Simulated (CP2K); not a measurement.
# BSi2H7S2 (SMILES [SiH3][SiH2]B(S)S) at GFN2-xTB

What is the energy change on altering one bond length of BSi2H7S2 at GFN2-xTB? Input form: an ASE script.

The calculation is run with CP2K 2026.2.

6 further runs of the same task are left out: 3 that didn't finish, 3 set aside as unsound or not needed.

## (1) The system as given

BSi2H7S2: 12 atoms, total charge 0, spin state singlet. SMILES: `[SiH3][SiH2]B(S)S`. Geometry: a rough force-field guess. This is one conformer, not always the lowest.

Bond lengths: Si1–Si2 2.169 Å, Si2–B3 1.937 Å, B3–S4 1.823 Å, B3–S5 1.905 Å, Si1–H6 1.525 Å, Si1–H7 1.449 Å, Si1–H8 1.495 Å, Si2–H9 1.513 Å, Si2–H10 1.465 Å, S4–H11 1.458 Å, S5–H12 1.376 Å. Some angles: Si1–Si2–B3 107.5°, Si2–B3–S4 121.1°, Si2–B3–S5 119.7°, S4–B3–S5 119.1°, Si1–Si2–H9 109.0°, Si1–Si2–H10 110.5°, B3–Si2–H9 111.0°, B3–Si2–H10 110.5°, Si2–Si1–H6 110.9°, Si2–Si1–H7 111.7°.

## (2) Energy and forces at GFN2-xTB

Contents of cp2k_ase.py:

```python
import numpy as np
from ase import Atoms
from ase.calculators.cp2k import CP2K

atoms = Atoms(['Si', 'Si', 'B', 'S', 'S', 'H', 'H', 'H', 'H', 'H', 'H', 'H'],
              positions=[(-1.269000, 1.252700, 0.483000),
                         (0.801700, 0.618700, 0.606500),
                         (0.926300, -1.131800, -0.214300),
                         (0.036400, -2.562600, 0.481800),
                         (2.070600, -1.392000, -1.715300),
                         (-1.450100, 2.642200, 1.085000),
                         (-2.150700, 0.338400, 1.180900),
                         (-1.676800, 1.381000, -0.949300),
                         (1.215100, 0.566300, 2.060800),
                         (1.671400, 1.572600, -0.085900),
                         (-1.138900, -2.277700, -0.331800),
                         (1.041200, -1.063100, -2.567500)])
atoms.set_cell([16.2, 17.2, 16.6])
atoms.center()
cp2k_input = """
&FORCE_EVAL
    METHOD Quickstep
    &DFT
        CHARGE 0
        MULTIPLICITY 1
        &QS
            METHOD XTB
            EPS_DEFAULT 1.0E-10
            &XTB
                GFN_TYPE TBLITE
                &TBLITE
                    METHOD GFN2
                &END TBLITE
                CHECK_ATOMIC_CHARGES F
            &END XTB
        &END QS
        &POISSON
            PERIODIC NONE
            POISSON_SOLVER ANALYTIC
        &END POISSON
        &SCF
            SCF_GUESS ATOMIC
            EPS_SCF 1.0E-07
            MAX_SCF 150
            ADDED_MOS 4
            &DIAGONALIZATION
                ALGORITHM STANDARD
            &END DIAGONALIZATION
            &MIXING
                METHOD DIRECT_P_MIXING
                ALPHA 0.4
            &END MIXING
            &SMEAR ON
                METHOD FERMI_DIRAC
                ELECTRONIC_TEMPERATURE [K] 300
            &END SMEAR
        &END SCF
        &PRINT
            &MOMENTS
                PERIODIC F
                REFERENCE COM
                MAX_MOMENT 1
            &END MOMENTS
            &MO ON
                ENERGIES T
                OCCUPATION_NUMBERS T
                NDIGITS 6
                &EACH
                    QS_SCF 0
                &END EACH
                ADD_LAST NUMERIC
            &END MO
            &HIRSHFELD OFF
            &END HIRSHFELD
        &END PRINT
    &END DFT
    ! structure
    &SUBSYS
    &END SUBSYS
&END FORCE_EVAL
"""
cp2k = CP2K(command="cp2k.psmp -s", label="calc", inp=cp2k_input, basis_set=None, basis_set_file=None, potential_file=None, pseudo_potential=None, xc=None, cutoff=None, max_scf=None, charge=None, uks=False,
            force_eval_method=None, print_level="LOW", poisson_solver=None, stress_tensor=False)
atoms.calc = cp2k
e = atoms.get_potential_energy()
f = atoms.get_forces()
print(f"energy = {e:.6f} eV")
print("forces (eV/angstrom):")
for s, v in zip(atoms.get_chemical_symbols(), f):
    print(f"{s:2s} {v[0]:10.5f} {v[1]:10.5f} {v[2]:10.5f}")
```

Run with:

```console
OMP_NUM_THREADS=1 python cp2k_ase.py
```

The log of the run:

```text
energy = -400.028288 eV
forces (eV/angstrom):
Si   -2.75719    2.13821   -0.24886
Si    2.81301   -0.62390    0.83653
B     0.78019   -0.13108   -0.48026
S    -1.69391   -0.08411   -0.88404
S    -0.98846    0.19731   -0.27411
H     0.01556   -0.85597   -0.35652
H    -0.27529   -0.12371    0.01593
H    -0.04984   -0.10650    0.43535
H    -0.09744    0.04088   -0.65277
H     0.13004    0.08223    0.10716
H     1.44580   -0.34269    1.03187
H     0.67754   -0.19065    0.46972
```

calc.out:

```text
CP2K| version string:                                       CP2K version 2026.2
 CP2K| Input file name                                                  calc.inp

 GLOBAL| Basis set file name                                           BASIS_SET
 GLOBAL| Potential file name                                           POTENTIAL
 GLOBAL| Coordinate file name                                      __STD_INPUT__
 GLOBAL| Method name                                                        CP2K
 GLOBAL| Project name                                                       calc
 GLOBAL| Run type                                                   ENERGY_FORCE
 GLOBAL| FFT library                                                       FFTW3
 GLOBAL| Diagonalization library                                       ScaLAPACK
 GLOBAL| Global print level                                                  LOW
 GLOBAL| Total number of message passing processes                             1
 GLOBAL| Number of threads for this process                                    1
 GLOBAL| CPU model name                                                  UNKNOWN

 GENERATE|  Preliminary Number of Bonds generated:                             0
 GENERATE|  Achieved consistency in connectivity generation.

[... 3 lines left out ...]
 *** WARNING in qs_kind_types.F:2330 :: Information provided in the input ***
[... 5 lines left out ...]
 *** WARNING in qs_kind_types.F:2330 :: Information provided in the input ***
[... 83 lines left out ...]
  *** SCF run converged in    21 steps ***
[... 2 lines left out ...]
  Repulsive potential energy:                                   0.09146738647339
[... 1 line left out ...]
  Self-consistent dispersion energy:                           -0.01047725463501
[... 2 lines left out ...]
  Electronic entropic energy:                                  -0.00000000000034
[... 2 lines left out ...]
  Total energy:                                               -14.70076973483610
[... 2 lines left out ...]
 TB_DIPOLE| Dipole type                                             non-periodic
[... 1 line left out ...]
 TB_DIPOLE| Moment [a.u.]          -0.96666353       0.94625262      -0.00040006
[... 1 line left out ...]
 TB_DIPOLE| Derivative [a.u.]       0.00000000       0.00000000       0.00000000
[... 38 lines left out ...]
 -------------------------------------------------------------------------------
```

Run time: 0.88 s. Hardware: 1 thread of Arm Neoverse V1, shared host.

## (3) The distorted shape at the same level

Contents of calc.py:

```python
import numpy as np
from ase import Atoms
from ase.calculators.cp2k import CP2K

atoms = Atoms(['Si', 'Si', 'B', 'S', 'S', 'H', 'H', 'H', 'H', 'H', 'H', 'H'],
              positions=[(-1.573384, 0.918847, 0.725332),
                         (0.497316, 0.284847, 0.848832),
                         (0.621916, -1.465653, 0.028032),
                         (-0.267984, -2.896453, 0.724132),
                         (1.766216, -1.725853, -1.472968),
                         (-1.754484, 2.308347, 1.327332),
                         (-2.455084, 0.004547, 1.423232),
                         (-1.981184, 1.047147, -0.706968),
                         (0.910716, 0.232447, 2.303132),
                         (1.671400, 1.572600, -0.085900),
                         (-1.443284, -2.611553, -0.089468),
                         (0.736816, -1.396953, -2.325168)])
atoms.set_cell([16.2, 17.2, 16.6])
atoms.center()
cp2k_input = """
&FORCE_EVAL
   METHOD QS
   &DFT
      &QS
         METHOD XTB
         EPS_DEFAULT 1.0E-10
         &XTB
            GFN_TYPE TBLITE
            &TBLITE
               METHOD GFN2
            &END TBLITE
            CHECK_ATOMIC_CHARGES F
         &END XTB
      &END QS
      &POISSON
         PERIODIC NONE
         POISSON_SOLVER ANALYTIC
      &END POISSON
      &SCF
         SCF_GUESS ATOMIC
         EPS_SCF 1.0E-07
         MAX_SCF 150
         ADDED_MOS 4
         &DIAGONALIZATION
            ALGORITHM STANDARD
         &END DIAGONALIZATION
         &MIXING
            METHOD DIRECT_P_MIXING
            ALPHA 0.4
         &END MIXING
         &SMEAR ON
            METHOD FERMI_DIRAC
            ELECTRONIC_TEMPERATURE [K] 300
         &END SMEAR
      &END SCF
      &PRINT
         &MOMENTS
            PERIODIC F
            REFERENCE COM
            MAX_MOMENT 1
         &END MOMENTS
         &MO ON
            ENERGIES T
            OCCUPATION_NUMBERS T
            NDIGITS 6
            &EACH
               QS_SCF 0
            &END EACH
            ADD_LAST NUMERIC
         &END MO
         &HIRSHFELD OFF
         &END HIRSHFELD
      &END PRINT
   &END DFT
   &SUBSYS
   &END SUBSYS
&END FORCE_EVAL
"""
calc = CP2K(command="cp2k.psmp -s", label="run", inp=cp2k_input, basis_set=None, basis_set_file=None, potential_file=None, pseudo_potential=None, xc=None, cutoff=None, max_scf=None, charge=None, uks=False,
            force_eval_method=None, print_level="LOW", poisson_solver=None, stress_tensor=False)
atoms.calc = calc
print("E / eV:", round(atoms.get_potential_energy(), 6))
forces = atoms.get_forces()
print(np.array2string(forces, precision=5, suppress_small=True))
print("largest force / (eV/A): %.4f" % np.linalg.norm(forces, axis=1).max())
```

Run with:

```console
OMP_NUM_THREADS=1 python calc.py
```

The log of the run:

```text
E / eV: -399.168604
[[-2.56158  2.28857 -0.3625 ]
 [ 4.00904  0.74106 -0.12117]
 [ 0.9617   0.04602 -0.61612]
 [-1.71351 -0.05243 -0.8319 ]
 [-1.00698  0.15603 -0.26719]
 [ 0.00289 -0.86566 -0.33044]
 [-0.32752 -0.16382  0.04884]
 [-0.06266 -0.13492  0.43759]
 [-0.01748  0.09378 -0.62467]
 [-1.40483 -1.58361  1.18625]
 [ 1.43898 -0.35291  1.01538]
 [ 0.68194 -0.17211  0.46593]]
largest force / (eV/A): 4.0788
```

run.out:

```text
CP2K| version string:                                       CP2K version 2026.2
 CP2K| Input file name                                                   run.inp

 GLOBAL| Basis set file name                                           BASIS_SET
 GLOBAL| Potential file name                                           POTENTIAL
 GLOBAL| Coordinate file name                                      __STD_INPUT__
 GLOBAL| Method name                                                        CP2K
 GLOBAL| Project name                                                        run
 GLOBAL| Run type                                                   ENERGY_FORCE
 GLOBAL| FFT library                                                       FFTW3
 GLOBAL| Diagonalization library                                       ScaLAPACK
 GLOBAL| Global print level                                                  LOW
 GLOBAL| Total number of message passing processes                             1
 GLOBAL| Number of threads for this process                                    1
 GLOBAL| CPU model name                                                  UNKNOWN

 GENERATE|  Preliminary Number of Bonds generated:                             0
 GENERATE|  Achieved consistency in connectivity generation.

[... 3 lines left out ...]
 *** WARNING in qs_kind_types.F:2330 :: Information provided in the input ***
[... 5 lines left out ...]
 *** WARNING in qs_kind_types.F:2330 :: Information provided in the input ***
[... 83 lines left out ...]
  *** SCF run converged in    21 steps ***
[... 2 lines left out ...]
  Repulsive potential energy:                                   0.08242014303609
[... 1 line left out ...]
  Self-consistent dispersion energy:                           -0.01242184392005
[... 2 lines left out ...]
  Electronic entropic energy:                                  -0.00000000000103
[... 2 lines left out ...]
  Total energy:                                               -14.66917691153511
[... 2 lines left out ...]
 TB_DIPOLE| Dipole type                                             non-periodic
[... 1 line left out ...]
 TB_DIPOLE| Moment [a.u.]          -1.19672450       0.52670862       0.18039930
[... 1 line left out ...]
 TB_DIPOLE| Derivative [a.u.]       0.00000000       0.00000000       0.00000000
[... 38 lines left out ...]
 -------------------------------------------------------------------------------
```

Wall time 0.9 s (1 thread of Arm Neoverse V1, shared host).

## (4) Outcome

At GFN2-xTB:

| quantity | value |
| --- | --- |
| first shape: total energy | -14.70077 Eh |
| first shape: dipole moment (from atomic charges alone) | 3.44 D |
| first shape: HOMO energy | -9.98 eV |
| first shape: LUMO energy | -8.61 eV |
| first shape: HOMO–LUMO gap | 1.37 eV |
| distorted shape: total energy | -14.66918 Eh |
| distorted shape: dipole moment (from atomic charges alone) | 3.35 D |
| distorted shape: HOMO energy | -10.06 eV |
| distorted shape: LUMO energy | -8.75 eV |
| distorted shape: HOMO–LUMO gap | 1.31 eV |
| energy change with the Si2–H10 bond stretched from 1.465 to 1.977 Å | 0.860 eV |

With the Si2–H10 bond stretched from 1.465 to 1.977 Å the energy rises by 0.86 eV (82.9 kJ/mol). The first shape isn't relaxed at this level, so the change isn't measured from a minimum. The dipole (first shape) comes from point charges on the atoms alone, without atomic dipoles, so it is partial. The dipole (distorted shape) comes from point charges on the atoms alone, without atomic dipoles, so it is partial.
